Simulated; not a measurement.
**La (bcc type): how the settings move a single-point run**

Aim: see which settings change the result for La (bcc type), by how much, and at what cost.

Computed with an electronic-structure code (reference: DFT, PBE, norm-conserving pseudopotentials, the program's default files, scalar-relativistic, unless a step's input says otherwise).

## Step 1: The structure to begin with

It takes space group Im-3m (No. 229, cubic). The conventional cell has a = 3.401 Å, b = 3.401 Å, c = 3.401 Å, α = 90.00°, β = 90.00°, γ = 90.00°. Around La (site symmetry m-3m) lie 8 La at 2.95 Å.

As a file:

```cif
data_structure
_symmetry_space_group_name_H-M 'Im-3m'
_symmetry_Int_Tables_number 229
_cell_length_a 3.4007
_cell_length_b 3.4007
_cell_length_c 3.4007
_cell_angle_alpha 90.000
_cell_angle_beta 90.000
_cell_angle_gamma 90.000
_cell_volume 39.33
loop_
_atom_site_label
_atom_site_type_symbol
_atom_site_symmetry_multiplicity
_atom_site_Wyckoff_symbol
_atom_site_fract_x
_atom_site_fract_y
_atom_site_fract_z
_atom_site_occupancy
La1 La 2 a 0.00000 0.00000 0.00000 1
```

## Step 2: Reference

Contents of input.yaml:

```yaml
crystal:
  lattice:
    - [-1.7003541914, 1.7003541914, 1.7003541914]
    - [1.7003541914, -1.7003541914, 1.7003541914]
    - [1.7003541914, 1.7003541914, -1.7003541914]
  atoms:
    - { symbol: La, position: [0.0, 0.0, 0.0] }
kpoints:
  mp_grid: { grid: [13, 13, 13] }
scf:
  occupations: { method: fermi_dirac, width: 0.08 }
hamiltonian:
  xc: pbe
  pseudopotentials: { kind: nc }
output:
  forces: true
  stress: true
  eigenvalues: true
```

Command:

```bash
$ dft run input.yaml --threads 1 --pin off --max-ram 2048MiB --backend cpu --events-out ev --progress --plain --runs-dir out
```

Excerpt of the output:

```text
[...]
Basis set: ecut = 1496.626244 eV, 2587 PW (Γ), exchange–correlation on 80×80×80 points (8 copies of the dense FFT grid, shifted against one another)
[...]
k-points: 84 of 2197
[...]
SCF iter   1: F=—  HF=-953.192842 eV  |F-HF|=—  |Δ(HF+E_count)|=         —  Δρ=3.34e-2  dr2=1.73e-1  ethr=3.10e-3  ⟨swp⟩=11.5  Hψ=10444  notcnv=0
preconditioner: auto → none  [metal: Δε(μ)=0.152 eV  Ē_g=13.681 eV  σ=0.080 eV  W_gap=0.39  n_scr=0 (ndim 8)  ℏωp=25.1 eV  f_vac=0.000  D(μ)=1.25/eV (n_scr^D=12)]
SCF iter   2: F=—  HF=-953.128969 eV  |F-HF|=—  |Δ(HF+E_count)|=   6.39e-2  Δρ=1.06e-2  dr2=5.05e-3  ethr=1.57e-3  ⟨swp⟩=3.9  Hψ=2499  notcnv=0  defer=3
[...]
SCF iter   5: F=—  HF=-953.129968 eV  |F-HF|=—  |Δ(HF+E_count)|=   2.02e-7  Δρ=3.73e-5  dr2=1.71e-7  ethr=9.09e-10  ⟨swp⟩=9.2  Hψ=6222  notcnv=0
SCF iter   6: F=-953.129968 eV  HF=-953.129968 eV  |F-HF|=3.76e-9  |Δ(HF+E_count)|=   6.78e-8  Δρ=6.33e-6  dr2=5.01e-9  ethr=9.09e-10  ⟨swp⟩=5.0  Hψ=2908  notcnv=0
[...]
SCF converged after 6 iterations
Free energy (F): -953.129968 eV
[...]
E sigma→0 (E₀):  -953.115427 eV
[...]
Fermi energy:    22.037773 eV
[...]
  P = ⅓ Tr σ = 47.3920 GPa (473.920 kbar)
[...]
```

Wall time 6.4 s (1 thread of Arm Neoverse V1, shared host); peak memory 0.33 GiB.

## Step 3: Changing settings: mp_grid.grid [20, 20, 20], hubbard.sites [{species: La, l: f, u_eff: 5.0}], hubbard.double_counting fll

Changes to input.yaml since step 2:

```diff
@@ -8,3 +8,3 @@
 kpoints:
-  mp_grid: { grid: [13, 13, 13] }
+  mp_grid: { grid: [20, 20, 20] }
 scf:
@@ -14,2 +14,3 @@
   pseudopotentials: { kind: nc }
+  hubbard: { sites: [{ species: La, l: f, u_eff: 5.0 }], double_counting: fll }
 output:
```

Command:

```bash
$ dft run input.yaml --threads 1 --pin off --max-ram 2048MiB --backend cpu --events-out ev --progress --plain --runs-dir out
```

The log of the run:

```text
La: projections on atomic orbitals take those of the free atom [Kr 4d10] 4f0 5s2 5p6 5d1 6s2, of charge +0.00 (hamiltonian.pseudopotentials.projection_atoms)
Engine: dft
Pseudopotentials: kind: nc
Pseudopotential: La, nc, valence charge 11, recommended cutoff 1496.626244 eV (normal), La.nc.paw
Functional definition: PBE
  parameter kappa = 0.804
  parameter beta = 0.06672455060314922
  exchange = pbe_x(kappa = kappa, mu = beta*pi^2/3)
  correlation = pbe_c(beta = beta)
Crystal: 1 atoms, lattice volume = 19.664 Å³
Basis set: ecut = 1496.626244 eV, 2587 PW (Γ), exchange–correlation on 80×80×80 points (8 copies of the dense FFT grid, shifted against one another)
Bands: 10, of which v1, the nominal top of the filled ones, is band 6 counted from 1 (5 counted from 0)
Symmetry: 48 space group operations
Space group: Im-3m (ITA 229), of the structure as read, at distance tolerance 2.7e-5 Å
k-points: 256 of 8000
Non-local potential: La, projectors of the file, l = 0: 2, l = 1: 2, l = 2: 2, l = 3: 2
Initial density: superposition of atomic densities (chi_scale 0.1, normalization cell)
Initial wavefunctions: pseudopotential atomic-orbital guess
Functional: x = pbe(κ = 0.804, μ = 0.2195149727645171), c = pbe(β = 0.06672455060314922)
iter 1 solved again at ethr=2.72e-3 eV; its pass at ethr=3.10e-3 eV (dr2=2.99e-1 eV) is discarded
SCF iter   1: F=—  HF=-952.585607 eV  |F-HF|=—  |Δ(HF+E_count)|=         —  Δρ=4.02e-2  dr2=3.00e-1  ethr=2.72e-3  ⟨swp⟩=1.0  Hψ=36803  notcnv=0
preconditioner: auto → none  [metal: Δε(μ)=0.019 eV  Ē_g=15.100 eV  σ=0.080 eV  W_gap=0.06  n_scr=0 (ndim 8)  ℏωp=25.1 eV  f_vac=0.000  D(μ)=1.26/eV (n_scr^D=12)]
SCF iter   2: F=—  HF=-952.448506 eV  |F-HF|=—  |Δ(HF+E_count)|=   1.37e-1  Δρ=1.07e-2  dr2=1.65e-2  ethr=2.72e-3  ⟨swp⟩=3.9  Hψ=5899  notcnv=0
SCF iter   3: F=—  HF=-952.444313 eV  |F-HF|=—  |Δ(HF+E_count)|=   4.19e-3  Δρ=1.90e-3  dr2=3.13e-4  ethr=1.50e-4  ⟨swp⟩=3.1  Hψ=5589  notcnv=0  defer=4
SCF iter   4: F=—  HF=-952.444815 eV  |F-HF|=—  |Δ(HF+E_count)|=   5.02e-4  Δρ=2.05e-4  dr2=7.74e-6  ethr=2.85e-6  ⟨swp⟩=2.8  Hψ=4212  notcnv=0  defer=2
SCF iter   5: F=—  HF=-952.444812 eV  |F-HF|=—  |Δ(HF+E_count)|=   3.37e-6  Δρ=2.15e-5  dr2=3.52e-8  ethr=9.09e-10  ⟨swp⟩=8.7  Hψ=21415  notcnv=0
SCF iter   6: F=-952.444812 eV  HF=-952.444812 eV  |F-HF|=4.39e-11  |Δ(HF+E_count)|=   5.12e-9  Δρ=1.20e-6  dr2=1.03e-10  ethr=3.20e-10  ⟨swp⟩=3.2  Hψ=10016  notcnv=0
SCF 1 converged in 6 iterations: F = -952.444812 eV  dr2 = 1.03e-10
SCF converged after 6 iterations
Free energy (F): -952.444812 eV
Harris-Foulkes:  -952.444812 eV  (|F-HF|=4.39e-11)
Internal energy: -952.416619 eV  (E = F + TS)
E sigma→0 (E₀):  -952.430716 eV
Entropy (-TS):   -0.028192 eV (-28.192 meV/atom)
Fermi energy:    22.288988 eV
--- Per-component energies (eV) ---
  E_band       = 79.758562
  E_kinetic    = 249.087951
  E_local      = -178.829482  (includes V_loc(G=0)·N_el)
  E_nonlocal   = 100.153229
  E_hartree    = 44.224203
  E_xc         = -235.259511
  E_vxc        = -179.583682  (∫ρ·V_xc dr)
  E_hubbard    = 0.489847  (on-site DFT+U / exact-exchange correction)
  E_vhub       = 0.482082  (the Hubbard potential's part of the band-sum identity)
  E_ewald      = -932.282856
  E_smearing   = -0.028192  (= −TS)
  E_closure    = -0.000000  (closes the sum)
  Σ components = -952.444812   (vs F -952.444812, Δ=0.00e0)
--- Forces (eV/Å), atoms counted from 1 ---
  atom   1  La     0.00000000    -0.00000000    -0.00000000
  max |Σ_I F_I| component: 5.44e-32 eV/Å
--- Stress (GPa, compression-positive) ---
       60.097321       0.000000      -0.000000
        0.000000      60.097321       0.000000
        0.000000      -0.000000      60.097321
  P = ⅓ Tr σ = 60.0973 GPa (600.973 kbar)
--- Band table (eV; the first three rows and the last of 256) ---
  k-point 0: bands = ["-11.5346", "9.0085", "9.0085", "9.0085", "21.7045", "24.1715", "24.1715", "24.1715", "25.6083", "25.6083"]
  k-point 1: bands = ["-11.4992", "8.7994", "8.9463", "9.0020", "21.9001", "23.9492", "24.0373", "24.3123", "25.5640", "25.6249"]
  k-point 2: bands = ["-11.3945", "8.2245", "8.7711", "8.9833", "22.2898", "23.4783", "23.8138", "24.7070", "25.4628", "25.7303"]
  k-point 255: bands = ["-8.5501", "4.8197", "4.8197", "4.8197", "17.4913", "17.4913", "26.2994", "27.1749", "27.1749", "27.1749"]
Occupation matrices written to <dir>
```

It took 23 s on 1 thread of Arm Neoverse V1, shared host; peak memory 0.84 GiB.

Changing the k-point mesh and Hubbard U moves the energy by +685.2 meV/atom, and the pressure goes from 47.4 to 60.1 GPa. The U term adds an energy of its own, so the shift says nothing about which run is better. Cost: 23 s against 6.4 s.

## Step 4: Changing settings: occupations.width 0.15, chi_scale 0.1

Changes to input.yaml since step 2:

```diff
@@ -10,3 +10,4 @@
 scf:
-  occupations: { method: fermi_dirac, width: 0.08 }
+  occupations: { method: fermi_dirac, width: 0.15 }
+  initial_density: { chi_scale: 0.1 }
 hamiltonian:
```

Command:

```bash
$ dft run input.yaml --threads 1 --pin off --max-ram 2048MiB --backend cpu --events-out ev --progress --plain --runs-dir out
```

The log of the run:

```text
[... 8 set-up lines as earlier in the session ...]
Crystal: 1 atoms, lattice volume = 19.664 Å³
Basis set: ecut = 1496.626244 eV, 2587 PW (Γ), exchange–correlation on 80×80×80 points (8 copies of the dense FFT grid, shifted against one another)
Bands: 10, of which v1, the nominal top of the filled ones, is band 6 counted from 1 (5 counted from 0)
[... 2 set-up lines as earlier in the session ...]
k-points: 84 of 2197
[... 4 set-up lines as earlier in the session ...]
SCF iter   1: F=—  HF=-953.228326 eV  |F-HF|=—  |Δ(HF+E_count)|=         —  Δρ=3.32e-2  dr2=1.69e-1  ethr=3.10e-3  ⟨swp⟩=11.2  Hψ=10205  notcnv=0
preconditioner: auto → none  [metal: Δε(μ)=0.152 eV  Ē_g=13.681 eV  σ=0.150 eV  W_gap=0.23  n_scr=0 (ndim 8)  ℏωp=25.1 eV  f_vac=0.000  D(μ)=1.34/eV (n_scr^D=12)]
SCF iter   2: F=—  HF=-953.166174 eV  |F-HF|=—  |Δ(HF+E_count)|=   6.22e-2  Δρ=1.06e-2  dr2=4.91e-3  ethr=1.54e-3  ⟨swp⟩=3.6  Hψ=2393  notcnv=0  defer=1
SCF iter   3: F=—  HF=-953.166878 eV  |F-HF|=—  |Δ(HF+E_count)|=   7.04e-4  Δρ=4.27e-3  dr2=5.66e-4  ethr=4.46e-5  ⟨swp⟩=2.2  Hψ=1141  notcnv=0
SCF iter   4: F=—  HF=-953.167202 eV  |F-HF|=—  |Δ(HF+E_count)|=   3.24e-4  Δρ=1.44e-4  dr2=1.70e-6  ethr=5.15e-6  ⟨swp⟩=2.0  Hψ=1308  notcnv=0
SCF iter   5: F=—  HF=-953.167202 eV  |F-HF|=—  |Δ(HF+E_count)|=   2.87e-7  Δρ=3.86e-5  dr2=1.82e-7  ethr=9.09e-10  ⟨swp⟩=9.1  Hψ=6295  notcnv=0
SCF iter   6: F=-953.167202 eV  HF=-953.167202 eV  |F-HF|=3.89e-9  |Δ(HF+E_count)|=   7.22e-8  Δρ=6.48e-6  dr2=5.20e-9  ethr=9.09e-10  ⟨swp⟩=5.1  Hψ=3065  notcnv=0
SCF 1 converged in 6 iterations: F = -953.167202 eV  dr2 = 5.20e-9
SCF converged after 6 iterations
Free energy (F): -953.167202 eV
Harris-Foulkes:  -953.167202 eV  (|F-HF|=3.89e-9)
Internal energy: -953.064084 eV  (E = F + TS)
E sigma→0 (E₀):  -953.115643 eV
Entropy (-TS):   -0.103118 eV (-103.118 meV/atom)
Fermi energy:    22.052843 eV
--- Per-component energies (eV) ---
  E_band       = 80.389413
  E_kinetic    = 269.619072
  E_local      = -184.480122  (includes V_loc(G=0)·N_el)
  E_nonlocal   = 84.610198
  E_hartree    = 45.367233
  E_xc         = -235.897608
  E_vxc        = -180.093395  (∫ρ·V_xc dr)
  E_ewald      = -932.282856
  E_smearing   = -0.103118  (= −TS)
  E_closure    = -0.000000  (closes the sum)
  Σ components = -953.167202   (vs F -953.167202, Δ=0.00e0)
--- Forces (eV/Å), atoms counted from 1 ---
  atom   1  La     0.00000000    -0.00000000    -0.00000000
  max |Σ_I F_I| component: 1.31e-31 eV/Å
--- Stress (GPa, compression-positive) ---
       47.920278       0.000000       0.000000
       -0.000000      47.920278      -0.000000
        0.000000      -0.000000      47.920278
  P = ⅓ Tr σ = 47.9203 GPa (479.203 kbar)
--- Band table (eV; the first three rows and the last of 84) ---
  k-point 0: bands = ["-11.3472", "9.1686", "9.1686", "9.1686", "21.7558", "23.6591", "23.6591", "23.6591", "24.2027", "24.2027"]
  k-point 1: bands = ["-11.2628", "8.6822", "9.0234", "9.1524", "22.1633", "23.1515", "23.1974", "23.6356", "24.3638", "24.5809"]
  k-point 2: bands = ["-11.0193", "7.4716", "8.6448", "9.1066", "21.8769", "22.5308", "23.6005", "23.6120", "24.6718", "25.0232"]
  k-point 83: bands = ["-8.3505", "4.8487", "4.9372", "4.9372", "17.5328", "17.7282", "24.3409", "25.2668", "25.2668", "25.2849"]
```

It took 6.5 s on 1 thread of Arm Neoverse V1, shared host; peak memory 0.33 GiB.


## Step 5: Comparison

```tsv
run	ending	energy change	pressure (GPa)	gap (eV)	force (eV/Å)	cycles	time
reference	converged	0	47.4	0.00	0.00	6	6.4 s
1: mp_grid.grid [20, 20, 20], hubbard.sites [{species: La, l: f, u_eff: 5.0}], hubbard.double_counting fll	converged	+685.2 meV/atom (U changed: no physical gain or loss)	60.1	0.00	0.00	6	23 s
2: occupations.width 0.15, chi_scale 0.1	converged	-0.2 meV/atom (σ→0)	47.9	0.00	0.00	6	6.5 s
```

Residual by cycle in the longest SCF loop of each run; runs are numbered as in the table. The quantity is the density residual dr2, in eV.

```tsv
cycle	reference	run 1	run 2
1	0.173	0.3	0.169
2	0.00505	0.0165	0.00491
3	5.6e-4	3.1e-4	5.7e-4
4	1.7e-6	7.7e-6	1.7e-6
5	1.7e-7	3.5e-8	1.8e-7
6	5.0e-9	1.0e-10	5.2e-9
```

**Reading.** «occupations.width 0.15, chi_scale 0.1» moves the energy by -0.2 meV/atom. A changed U is a change of model: its shifts are not errors of convergence. Of the variants the dearest is «mp_grid.grid [20, 20, 20], hubbard.sites [{species: La, l: f, u_eff: 5.0}], hubbard.double_counting fll» (23 s), the cheapest «occupations.width 0.15, chi_scale 0.1» (6.5 s), on a shared host. The cell is not at rest: the sound run finds 47 GPa, so these are no properties of the crystal at its own volume. 
